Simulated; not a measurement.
# Al4Te: what a guessed cell relaxes into, part 2 of 3

Where does this trial cell of Al4Te go when cell and atoms are let free?

DFT PBE, scalar-relativistic, plane waves, PAW.

## (3) Coarse relaxation

The input, input.yaml:

```yaml
crystal:
  lattice:
    - [4.73165921, 0.0, 0.0]
    - [0.0, 4.73165921, 0.0]
    - [0.0, 0.0, 4.73165921]
  atoms:
    - { symbol: Al, position: [0.25, 0.25, 0.25] }
    - { symbol: Al, position: [0.75, 0.75, 0.25] }
    - { symbol: Al, position: [0.25, 0.75, 0.75] }
    - { symbol: Al, position: [0.75, 0.25, 0.75] }
    - { symbol: Te, position: [0.0, 0.0, 0.0] }
basis:
  ecutwfc: 420
kpoints:
  mp_grid: { grid: [4, 4, 4] }
hamiltonian:
  xc: pbe
scf:
  occupations: { method: gaussian, width: 0.1 }
  lower_state_search: "off"
output:
  forces: true
  stress: true
  eigenvalues: true
relax:
  adjacent_minimum: "off"
  f_tol: 0.04
  max_steps: 70
  cell: { stress_tol: 0.4 }
```

On the command line:

```
> dft run input.yaml --threads 1 --pin off --max-ram 2560MiB --backend cpu --events-out ev --progress --plain --runs-dir out
```

What it wrote:

```text
Warning: RAYON_NUM_THREADS=1 ignored (pool sized by the plan → 1); use --threads N
Engine: dft, aarch64-unknown-linux-gnu
Pseudopotentials: kind: paw
Pseudopotential: Al, paw, valence charge 3, recommended cutoff 420 eV (normal), Al.paw
Pseudopotential: Te, paw, valence charge 16, recommended cutoff 420 eV (normal), Te.paw
Functional definition: PBE
  parameter kappa = 0.804
  parameter beta = 0.06672455060314922
  exchange = pbe_x(kappa = kappa, mu = beta*pi^2/3)
  correlation = pbe_c(beta = beta)
Crystal: 5 atoms, lattice volume = 105.935 Å³
Basis set: ecut = 420 eV, 2103 PW (Γ), exchange–correlation on 64×64×64 points (8 copies of the dense FFT grid, shifted against one another)
Bands: 19, of which v1, the nominal top of the filled ones, is band 14 counted from 1 (13 counted from 0)
Symmetry: 24 space group operations
Space group: P-43m (ITA 215), of the structure as read, at distance tolerance 4.7e-5 Å
k-points: 10 of 64 (time reversal used)
Non-local potential: Al, projectors of the file, l = 0: 2, l = 1: 2, l = 2: 1
Non-local potential: Te, projectors of the file, l = 0: 2, l = 1: 2, l = 2: 2, l = 3: 2
PAW form: soft (Blöchl's): semilocal exchange-correlation on the pseudo side does not see the compensation charge
PAW one-centre angular grid: Al, 110 points (default); XC on 64 Gauss nodes
PAW one-centre angular grid: Te, 590 points (default); XC on 64 Gauss nodes
Initial density: superposition of atomic densities (neutral atoms: chi_scale 0, normalization atom), corrected by the library's trained network
Initial wavefunctions: pseudopotential atomic-orbital guess
Functional: x = pbe(κ = 0.804, μ = 0.2195149727645171), c = pbe(β = 0.06672455060314922)
SCF iter   1: F=—  HF=-9115.881374 eV  |F-HF|=—  |Δ(HF+E_count)|=         —  Δρ=3.42e-3  dr2=2.90e-2  ethr=1.77e-3  ⟨swp⟩=8.3  Hψ=1319  notcnv=0
preconditioner: auto → Resta (q_TF=auto, 2.186 Å⁻¹)  ε∞=6.1  [insulator: Δε(μ)=0.150 eV  Ē_g=6.366 eV  σ=0.100 eV  W_gap=0.51  n_scr=18 (ndim 8)  ℏωp=14.4 eV  f_vac=0.000  D(μ)=8.65/eV (n_scr^D=92)  ε∞_Penn≈6.1]
SCF iter   2: F=—  HF=-9115.877569 eV  |F-HF|=—  |Δ(HF+E_count)|=   3.80e-3  Δρ=1.74e-3  dr2=5.12e-3  ethr=1.04e-4  ⟨swp⟩=2.2  Hψ=338  notcnv=0
SCF iter   3: F=—  HF=-9115.877198 eV  |F-HF|=—  |Δ(HF+E_count)|=   3.71e-4  Δρ=4.46e-4  dr2=2.53e-4  ethr=1.83e-5  ⟨swp⟩=2.1  Hψ=253  notcnv=0
SCF iter   4: F=—  HF=-9115.877213 eV  |F-HF|=—  |Δ(HF+E_count)|=   1.50e-5  Δρ=9.01e-5  dr2=1.18e-5  ethr=9.02e-7  ⟨swp⟩=2.4  Hψ=287  notcnv=0
SCF iter   5: F=—  HF=-9115.877207 eV  |F-HF|=—  |Δ(HF+E_count)|=   6.38e-6  Δρ=2.96e-5  dr2=1.00e-6  ethr=4.20e-8  ⟨swp⟩=2.6  Hψ=324  notcnv=0
SCF iter   6: F=—  HF=-9115.877207 eV  |F-HF|=—  |Δ(HF+E_count)|=   1.83e-7  Δρ=5.76e-6  dr2=1.19e-7  ethr=3.57e-10  ⟨swp⟩=9.2  Hψ=1073  notcnv=0
SCF iter   7: F=-9115.877207 eV  HF=-9115.877207 eV  |F-HF|=1.93e-10  |Δ(HF+E_count)|=   2.43e-8  Δρ=7.53e-7  dr2=6.61e-10  ethr=3.57e-10  ⟨swp⟩=4.7  Hψ=597  notcnv=0
SCF 1 converged in 7 iterations: F = -9115.877207 eV  dr2 = 6.61e-10
relax step   1: F+E_penalty+E_count = -9115.87720669 eV  Δ(F+E_penalty+E_count) = +0.000e0 eV  max|allowed force component| = 7.428e0 eV/Å  Δτ_max = 0.0000 Å  P = +44.069 GPa  Ω = 105.935 Å³  (7 SCF iters, dr2 threshold 1.00e-7 eV, accepted)
Crystal: 5 atoms, lattice volume = 111.574 Å³
Basis set: ecut = 420 eV, 2109 PW (Γ), exchange–correlation on 64×64×64 points (8 copies of the dense FFT grid, shifted against one another)
Initial density: handed on by an earlier stage of this run
Initial wavefunctions: those handed on with the density
iter 1 solved again at ethr=2.73e-3 eV; its pass at ethr=3.10e-3 eV (dr2=7.63e-1 eV) is discarded
SCF iter   1: F=—  HF=-9124.145340 eV  |F-HF|=—  |Δ(HF+E_count)|=         —  Δρ=1.57e-2  dr2=7.65e-1  ethr=2.73e-3  ⟨swp⟩=1.0  Hψ=1399  notcnv=0
preconditioner: auto → Kerker (q_TF=auto, 2.167 Å⁻¹)  [metal: Δε(μ)=0.024 eV  Ē_g=7.011 eV  σ=0.100 eV  W_gap=0.13  n_scr=18 (ndim 8)  ℏωp=14.9 eV  f_vac=0.000  D(μ)=3.24/eV (n_scr^D=26)]
SCF iter   2: F=—  HF=-9124.016563 eV  |F-HF|=—  |Δ(HF+E_count)|=   1.29e-1  Δρ=9.42e-3  dr2=2.81e-1  ethr=2.73e-3  ⟨swp⟩=2.1  Hψ=206  notcnv=0
preconditioner: auto → Resta (q_TF=auto, 2.167 Å⁻¹)  ε∞=5.4  [insulator: Δε(μ)=0.210 eV  Ē_g=7.105 eV  σ=0.100 eV  W_gap=0.55  n_scr=18 (ndim 8)  ℏωp=14.9 eV  f_vac=0.000  D(μ)=3.84/eV (n_scr^D=26)  ε∞_Penn≈5.4]
SCF iter   3: F=—  HF=-9123.947203 eV  |F-HF|=—  |Δ(HF+E_count)|=   6.94e-2  Δρ=1.14e-3  dr2=1.26e-3  ethr=1.00e-3  ⟨swp⟩=3.0  Hψ=341  notcnv=0  defer=1
SCF iter   4: F=—  HF=-9123.947813 eV  |F-HF|=—  |Δ(HF+E_count)|=   6.11e-4  Δρ=4.18e-4  dr2=2.07e-4  ethr=4.51e-6  ⟨swp⟩=2.2  Hψ=320  notcnv=0  defer=1
SCF iter   5: F=—  HF=-9123.947773 eV  |F-HF|=—  |Δ(HF+E_count)|=   4.03e-5  Δρ=9.61e-5  dr2=2.80e-5  ethr=7.41e-7  ⟨swp⟩=2.8  Hψ=353  notcnv=0  defer=1
SCF iter   6: F=-9123.947767 eV  HF=-9123.947767 eV  |F-HF|=7.23e-8  |Δ(HF+E_count)|=   6.37e-6  Δρ=1.97e-5  dr2=4.75e-7  ethr=1.79e-9  ⟨swp⟩=6.5  Hψ=1151  notcnv=0
SCF 2 converged in 6 iterations: F = -9123.947767 eV  dr2 = 4.75e-7
relax step   2: F+E_penalty+E_count = -9123.94776650 eV  Δ(F+E_penalty+E_count) = -8.071e0 eV  max|allowed force component| = 3.391e0 eV/Å  Δτ_max = 0.1950 Å  P = +15.948 GPa  Ω = 111.574 Å³  energy of the carried Pulay correction = -1.706e-3 eV  (6 SCF iters, dr2 threshold 5.00e-7 eV, accepted)
Crystal: 5 atoms, lattice volume = 106.968 Å³
iter 1 solved again at ethr=2.66e-3 eV; its pass at ethr=3.10e-3 eV (dr2=7.45e-1 eV) is discarded
SCF iter   1: F=—  HF=-9127.142518 eV  |F-HF|=—  |Δ(HF+E_count)|=         —  Δρ=1.46e-2  dr2=7.61e-1  ethr=2.66e-3  ⟨swp⟩=1.0  Hψ=1351  notcnv=0
preconditioner: auto → Kerker (q_TF=auto, 2.182 Å⁻¹)  [metal: Δε(μ)=0.018 eV  Ē_g=7.120 eV  σ=0.100 eV  W_gap=0.10  n_scr=18 (ndim 8)  ℏωp=15.2 eV  f_vac=0.000  D(μ)=8.30/eV (n_scr^D=92)]
SCF iter   2: F=—  HF=-9127.011868 eV  |F-HF|=—  |Δ(HF+E_count)|=   1.31e-1  Δρ=8.11e-3  dr2=2.36e-1  ethr=2.66e-3  ⟨swp⟩=1.5  Hψ=199  notcnv=0
SCF iter   3: F=—  HF=-9126.951823 eV  |F-HF|=—  |Δ(HF+E_count)|=   6.00e-2  Δρ=1.17e-3  dr2=4.26e-3  ethr=8.42e-4  ⟨swp⟩=2.6  Hψ=312  notcnv=0  defer=5
SCF iter   4: F=—  HF=-9126.951322 eV  |F-HF|=—  |Δ(HF+E_count)|=   5.01e-4  Δρ=4.51e-4  dr2=3.13e-4  ethr=1.52e-5  ⟨swp⟩=2.0  Hψ=278  notcnv=0  defer=5
SCF iter   5: F=—  HF=-9126.951177 eV  |F-HF|=—  |Δ(HF+E_count)|=   1.45e-4  Δρ=1.02e-4  dr2=1.46e-5  ethr=1.12e-6  ⟨swp⟩=2.6  Hψ=343  notcnv=0  defer=5
SCF iter   6: F=—  HF=-9126.951174 eV  |F-HF|=—  |Δ(HF+E_count)|=   2.98e-6  Δρ=2.60e-5  dr2=1.66e-6  ethr=5.23e-8  ⟨swp⟩=2.0  Hψ=323  notcnv=0  defer=5
SCF iter   7: F=-9126.951174 eV  HF=-9126.951174 eV  |F-HF|=5.78e-9  |Δ(HF+E_count)|=   2.05e-7  Δρ=3.91e-6  dr2=1.53e-8  ethr=1.79e-9  ⟨swp⟩=8.5  Hψ=990  notcnv=0
SCF 3 converged in 7 iterations: F = -9126.951174 eV  dr2 = 1.53e-8
relax step   3: F+E_penalty+E_count = -9126.95117353 eV  Δ(F+E_penalty+E_count) = -3.003e0 eV  max|allowed force component| = 1.382e0 eV/Å  Δτ_max = 0.1975 Å  P = +9.406 GPa  Ω = 106.968 Å³  energy of the carried Pulay correction = -3.192e-4 eV  (7 SCF iters, dr2 threshold 5.00e-7 eV, accepted)
Crystal: 5 atoms, lattice volume = 115.258 Å³
Basis set: ecut = 420 eV, 2301 PW (Γ), exchange–correlation on 64×64×64 points (8 copies of the dense FFT grid, shifted against one another)
iter 1 solved again at ethr=2.12e-5 eV; its pass at ethr=3.10e-3 eV (dr2=5.94e-3 eV) is discarded
SCF iter   1: F=—  HF=-9127.640348 eV  |F-HF|=—  |Δ(HF+E_count)|=         —  Δρ=2.72e-3  dr2=6.60e-3  ethr=2.12e-5  ⟨swp⟩=2.1  Hψ=1366  notcnv=0
preconditioner: auto → Kerker (q_TF=auto, 2.155 Å⁻¹)  [metal: Δε(μ)=0.048 eV  Ē_g=6.883 eV  σ=0.100 eV  W_gap=0.26  n_scr=18 (ndim 8)  ℏωp=14.7 eV  f_vac=0.000  D(μ)=5.78/eV (n_scr^D=56)]
SCF iter   2: F=—  HF=-9127.639398 eV  |F-HF|=—  |Δ(HF+E_count)|=   9.51e-4  Δρ=1.67e-3  dr2=2.52e-3  ethr=2.12e-5  ⟨swp⟩=1.0  Hψ=190  notcnv=0
SCF iter   3: F=—  HF=-9127.639198 eV  |F-HF|=—  |Δ(HF+E_count)|=   2.00e-4  Δρ=2.18e-4  dr2=5.88e-5  ethr=8.99e-6  ⟨swp⟩=2.6  Hψ=290  notcnv=0
SCF iter   4: F=—  HF=-9127.639240 eV  |F-HF|=—  |Δ(HF+E_count)|=   4.17e-5  Δρ=3.56e-5  dr2=2.41e-6  ethr=2.10e-7  ⟨swp⟩=2.3  Hψ=277  notcnv=0
SCF iter   5: F=-9127.639239 eV  HF=-9127.639239 eV  |F-HF|=1.63e-7  |Δ(HF+E_count)|=   3.46e-7  Δρ=1.34e-5  dr2=2.05e-7  ethr=1.79e-9  ⟨swp⟩=7.2  Hψ=1012  notcnv=0
SCF 4 converged in 5 iterations: F = -9127.639239 eV  dr2 = 2.05e-7
relax step   4: F+E_penalty+E_count = -9127.63923912 eV  Δ(F+E_penalty+E_count) = -6.881e-1 eV  max|allowed force component| = 7.510e-1 eV/Å  Δτ_max = 0.0491 Å  P = +3.845 GPa  Ω = 115.258 Å³  energy of the carried Pulay correction = -2.773e-3 eV  (5 SCF iters, dr2 threshold 5.00e-7 eV, accepted)
Crystal: 5 atoms, lattice volume = 127.392 Å³
Basis set: ecut = 420 eV, 2517 PW (Γ), exchange–correlation on 64×64×64 points (8 copies of the dense FFT grid, shifted against one another)
iter 1 solved again at ethr=6.32e-5 eV; its pass at ethr=3.10e-3 eV (dr2=1.77e-2 eV) is discarded
SCF iter   1: F=—  HF=-9127.954269 eV  |F-HF|=—  |Δ(HF+E_count)|=         —  Δρ=3.39e-3  dr2=1.92e-2  ethr=6.32e-5  ⟨swp⟩=1.6  Hψ=1337  notcnv=0
preconditioner: auto → Resta (q_TF=auto, 2.119 Å⁻¹)  ε∞=5.6  [insulator: Δε(μ)=0.192 eV  Ē_g=6.525 eV  σ=0.100 eV  W_gap=0.64  n_scr=18 (ndim 8)  ℏωp=14.0 eV  f_vac=0.000  D(μ)=2.68/eV (n_scr^D=18)  ε∞_Penn≈5.6]
SCF iter   2: F=—  HF=-9127.951144 eV  |F-HF|=—  |Δ(HF+E_count)|=   3.13e-3  Δρ=1.88e-3  dr2=4.70e-3  ethr=6.32e-5  ⟨swp⟩=1.9  Hψ=252  notcnv=0
SCF iter   3: F=—  HF=-9127.951126 eV  |F-HF|=—  |Δ(HF+E_count)|=   1.87e-5  Δρ=3.83e-4  dr2=1.66e-4  ethr=1.68e-5  ⟨swp⟩=2.4  Hψ=275  notcnv=0
SCF iter   4: F=—  HF=-9127.950872 eV  |F-HF|=—  |Δ(HF+E_count)|=   2.53e-4  Δρ=8.67e-5  dr2=1.09e-5  ethr=5.91e-7  ⟨swp⟩=2.8  Hψ=351  notcnv=0
SCF iter   5: F=-9127.950876 eV  HF=-9127.950876 eV  |F-HF|=1.30e-7  |Δ(HF+E_count)|=   4.00e-6  Δρ=1.51e-5  dr2=4.05e-7  ethr=1.79e-9  ⟨swp⟩=5.1  Hψ=1086  notcnv=0
the search or the solves at the SCF's close seem to have found levels that the self-consistency loop had missed (the run counts 1). By its estimate they hold under 1e-12 electrons; where the run keeps them, the occupations were computed again with them
SCF 5 converged in 5 iterations: F = -9127.950876 eV  dr2 = 4.05e-7
relax step   5: F+E_penalty+E_count = -9127.95087631 eV  Δ(F+E_penalty+E_count) = -3.116e-1 eV  max|allowed force component| = 1.111e-1 eV/Å  Δτ_max = 0.0734 Å  P = -0.798 GPa  Ω = 127.392 Å³  energy of the carried Pulay correction = -6.052e-3 eV  (5 SCF iters, dr2 threshold 5.00e-7 eV, accepted)
Crystal: 5 atoms, lattice volume = 126.182 Å³
iter 1 solved again at ethr=1.15e-5 eV; its pass at ethr=3.10e-3 eV (dr2=3.22e-3 eV) is discarded
SCF iter   1: F=—  HF=-9127.960604 eV  |F-HF|=—  |Δ(HF+E_count)|=         —  Δρ=9.21e-4  dr2=3.69e-3  ethr=1.15e-5  ⟨swp⟩=2.8  Hψ=1175  notcnv=0
preconditioner: auto → Resta (q_TF=auto, 2.123 Å⁻¹)  ε∞=5.6  [insulator: Δε(μ)=0.237 eV  Ē_g=6.538 eV  σ=0.100 eV  W_gap=0.65  n_scr=18 (ndim 8)  ℏωp=14.0 eV  f_vac=0.000  D(μ)=2.60/eV (n_scr^D=18)  ε∞_Penn≈5.6]
SCF iter   2: F=—  HF=-9127.959664 eV  |F-HF|=—  |Δ(HF+E_count)|=   9.40e-4  Δρ=4.14e-4  dr2=6.52e-4  ethr=1.15e-5  ⟨swp⟩=2.0  Hψ=223  notcnv=0
SCF iter   3: F=—  HF=-9127.959468 eV  |F-HF|=—  |Δ(HF+E_count)|=   1.97e-4  Δρ=6.76e-5  dr2=6.34e-6  ethr=2.33e-6  ⟨swp⟩=2.0  Hψ=254  notcnv=0
SCF iter   4: F=—  HF=-9127.959122 eV  |F-HF|=—  |Δ(HF+E_count)|=   3.46e-4  Δρ=2.52e-5  dr2=1.01e-6  ethr=1.79e-9  ⟨swp⟩=8.3  Hψ=1041  notcnv=0
SCF iter   5: F=-9127.959122 eV  HF=-9127.959122 eV  |F-HF|=1.32e-8  |Δ(HF+E_count)|=   1.25e-7  Δρ=4.75e-6  dr2=4.73e-8  ethr=1.79e-9  ⟨swp⟩=4.0  Hψ=608  notcnv=0
SCF 6 converged in 5 iterations: F = -9127.959122 eV  dr2 = 4.73e-8
relax step   6: F+E_penalty+E_count = -9127.95912191 eV  Δ(F+E_penalty+E_count) = -8.246e-3 eV  max|allowed force component| = 6.317e-3 eV/Å  Δτ_max = 0.0085 Å  P = -0.310 GPa  Ω = 126.182 Å³  energy of the carried Pulay correction = -5.740e-3 eV  (5 SCF iters, dr2 threshold 5.00e-7 eV, accepted)
Basis set: ecut = 420 eV, 2517 PW (Γ), exchange–correlation on 72×72×72 points (8 copies of the dense FFT grid, shifted against one another)
Initial wavefunctions: pseudopotential atomic-orbital guess (no wavefunctions were taken with the density)
iter 1 solved again at ethr=1.01e-7 eV; its pass at ethr=3.10e-3 eV (dr2=2.83e-5 eV) is discarded
SCF iter   1: F=—  HF=-9127.968382 eV  |F-HF|=—  |Δ(HF+E_count)|=         —  Δρ=2.72e-4  dr2=5.25e-6  ethr=1.01e-7  ⟨swp⟩=4.0  Hψ=1723  notcnv=0
preconditioner: auto → Resta (q_TF=auto, 2.123 Å⁻¹)  ε∞=5.6  [insulator: Δε(μ)=0.219 eV  Ē_g=6.539 eV  σ=0.100 eV  W_gap=0.62  n_scr=18 (ndim 8)  ℏωp=14.0 eV  f_vac=0.000  D(μ)=2.59/eV (n_scr^D=18)  ε∞_Penn≈5.6]
SCF iter   2: F=—  HF=-9127.968876 eV  |F-HF|=—  |Δ(HF+E_count)|=   4.94e-4  Δρ=1.38e-4  dr2=1.17e-6  ethr=1.87e-8  ⟨swp⟩=2.4  Hψ=330  notcnv=0
SCF iter   3: F=—  HF=-9127.969038 eV  |F-HF|=—  |Δ(HF+E_count)|=   1.62e-4  Δρ=2.09e-5  dr2=3.58e-8  ethr=4.18e-9  ⟨swp⟩=2.0  Hψ=283  notcnv=0
SCF iter   4: F=-9127.969041 eV  HF=-9127.969041 eV  |F-HF|=8.00e-9  |Δ(HF+E_count)|=   3.32e-6  Δρ=1.39e-6  dr2=9.68e-10  ethr=1.14e-11  ⟨swp⟩=7.9  Hψ=1025  notcnv=0
SCF 7 converged in 4 iterations: F = -9127.969041 eV  dr2 = 9.68e-10
relax step   7: F+E_penalty+E_count = -9127.96904099 eV  Δ(F+E_penalty+E_count) = -9.919e-3 eV  max|allowed force component| = 6.498e-3 eV/Å  Δτ_max = 0.0000 Å  P = -0.233 GPa  Ω = 126.182 Å³  stress off target by 2.33e-1 GPa  SCF on the basis re-selected at this cell (its energy is not comparable with the rows above)  (4 SCF iters)
basis re-selected at this cell: Δ(F+E_penalty+E_count) = -9.919e-3 eV, ΔP = +0.078 GPa vs the last step (what re-selecting the basis moved, of the pressure what is left beyond the Pulay correction that the steps carried, after the strain that the cell walked since its last selection, with what the two solves' SCF thresholds leave and, on support functions, any second-order correction that the steps lacked; it is no measure of the basis error at this ecutwfc). The dense FFT grid was sized anew with the basis: this SCF ran on 36×36×36 points, the steps before it on 32×32×32, so part of this shift can come from that change (see relax.cell in the input reference). This SCF's stress stands 2.33e-1 GPa from its target on what of the cell is left free (relax.cell.stress_tol is 4.00e-1 GPa) and its largest allowed force component is 6.50e-3 eV/Å (relax.f_tol is 4.00e-2 eV/Å): within both
SCF converged after 4 iterations
Free energy (F): -9127.969041 eV
Harris-Foulkes:  -9127.969041 eV  (|F-HF|=8.00e-9)
Internal energy: -9127.956095 eV  (E = F + TS)
E sigma→0 (E₀):  -9127.962568 eV
Entropy (-TS):   -0.012946 eV (-2.589 meV/atom)
Fermi energy:    6.365664 eV
--- Per-component energies (eV) ---
  E_band       = -291.204998
  E_kinetic    = 262.271212
  E_local      = -1854.060281  (includes V_loc(G=0)·N_el)
  E_nonlocal   = -267.123035
  E_hartree    = 1087.548908
  E_xc         = -277.999185
  E_vxc        = -212.955066  (∫ρ·V_xc dr)
  E_paw        = -6531.400409  (= ΣΔE_a)
  E_vpaw       = -394.435010  (= ΣTr[D̂ρ^β])
  E_aug_tail   = -0.000212  (compensation charges beyond the density's cutoff)
  E_ewald      = -1547.193093
  E_smearing   = -0.012946  (= −TS)
  E_closure    = -0.000000  (closes the sum)
  Σ components = -9127.969041   (vs F -9127.969041, Δ=0.00e0)
--- Forces (eV/Å), atoms counted from 1 ---
  atom   1  Al     0.00649803     0.00649803     0.00649803
  atom   2  Al    -0.00649803    -0.00649803     0.00649803
  atom   3  Al     0.00649803    -0.00649803    -0.00649803
  atom   4  Al    -0.00649803     0.00649803    -0.00649803
  atom   5  Te     0.00000000    -0.00000000    -0.00000000
  max |Σ_I F_I| component: 8.93e-17 eV/Å
--- Stress (GPa, compression-positive) ---
       -0.232793      -0.000000       0.000000
       -0.000000      -0.232793      -0.000000
        0.000000      -0.000000      -0.232793
  P = ⅓ Tr σ = -0.2328 GPa (-2.328 kbar)
--- Band table (eV; the first three rows and the last of 10) ---
  k-point 0: bands = ["-31.5717", "-31.5717", "-31.5717", "-31.5642", "-31.5642", "-6.4804", "-1.6296", "1.2941", "1.2941", "1.2941", "4.2463", "4.2463", "5.4539", "5.4539", "5.4539", "5.6336", "9.0041", "9.0041", "9.0041"]
  k-point 1: bands = ["-31.5717", "-31.5717", "-31.5717", "-31.5642", "-31.5642", "-6.3833", "-1.8899", "1.1696", "1.4815", "1.4815", "3.3242", "4.5482", "4.9363", "4.9363", "5.8155", "7.6045", "7.7031", "8.3243", "8.3243"]
  k-point 2: bands = ["-31.5717", "-31.5717", "-31.5716", "-31.5642", "-31.5641", "-6.2761", "-2.1868", "1.7203", "1.7203", "1.7875", "1.8697", "4.3780", "4.3780", "5.0938", "6.3879", "7.6143", "8.5401", "8.5401", "8.9274"]
  k-point 9: bands = ["-31.5717", "-31.5717", "-31.5717", "-31.5640", "-31.5640", "-6.0231", "-0.7363", "0.5603", "0.5603", "0.5603", "2.0495", "2.0495", "2.0495", "8.9349", "8.9349", "8.9349", "9.4431", "10.6983", "10.6983"]
--- Relaxed structure (6 steps of the walk, 6 accepted, 1 SCFs on fresh bases) ---
  F+E_penalty+E_count = -9127.96904099 eV   max|allowed force component| = 6.498e-3 eV/Å   (the final SCF, on the basis selected at the relaxed cell)
  cell:  # Å, volume = 126.1816 Å³
    - [5.015704681883614, -2.824195707511595e-33, 2.423462268506565e-33]
    - [-7.698704334985436e-34, 5.015704681883614, 3.755563813374403e-33]
    - [2.4234631448722154e-33, 4.269146008243316e-33, 5.015704681883614]
  atoms:
    - { symbol: Al, position: [0.3138798543953892, 0.3138798543953892, 0.3138798543953892] }
    - { symbol: Al, position: [0.6861201456046109, 0.6861201456046109, 0.3138798543953892] }
    - { symbol: Al, position: [0.3138798543953892, 0.6861201456046109, 0.6861201456046109] }
    - { symbol: Al, position: [0.6861201456046109, 0.3138798543953892, 0.6861201456046109] }
    - { symbol: Te, position: [2.0164129947711173e-18, -1.1731857424122866e-18, -3.2562445584701965e-35] }
```

It took 16 s on 1 thread of Arm Neoverse V1, shared host; peak memory 0.32 GiB.

The steps of the relaxation:

```csv
step,E - E(step 1) (eV/cell),largest force component (eV/Å),pressure (GPa),volume (Å³)
1,0.0000,7.4283,44.07,105.94
2,-8.0706,3.3915,15.95,111.57
3,-11.0740,1.3815,9.41,106.97
4,-11.7620,0.7510,3.84,115.26
5,-12.0737,0.1111,-0.80,127.39
6,-12.0819,0.0063,-0.31,126.18
7,-12.0918,0.0065,-0.23,126.18
```

Step 1 is the start. Step 7 repeats the geometry before it on a plane-wave basis chosen anew for that cell, so its energy need not be comparable with the rows above.

|  | before | after | change |
| --- | --- | --- | --- |
| a (Å) | 4.732 | 5.016 | +6.0 % |
| b (Å) | 4.732 | 5.016 | +6.0 % |
| c (Å) | 4.732 | 5.016 | +6.0 % |
| volume (Å³/atom) | 21.19 | 25.24 | +19.1 % |
| shortest distance (Å) | 2.049 | 2.640 | +28.9 % |
| space group (0.01 Å) | P-43m | P-43m | same |

Forces and stress were held to the start's 24 operations: a distortion of lower symmetry was not tested.

(Continued in part 3 of 3.)
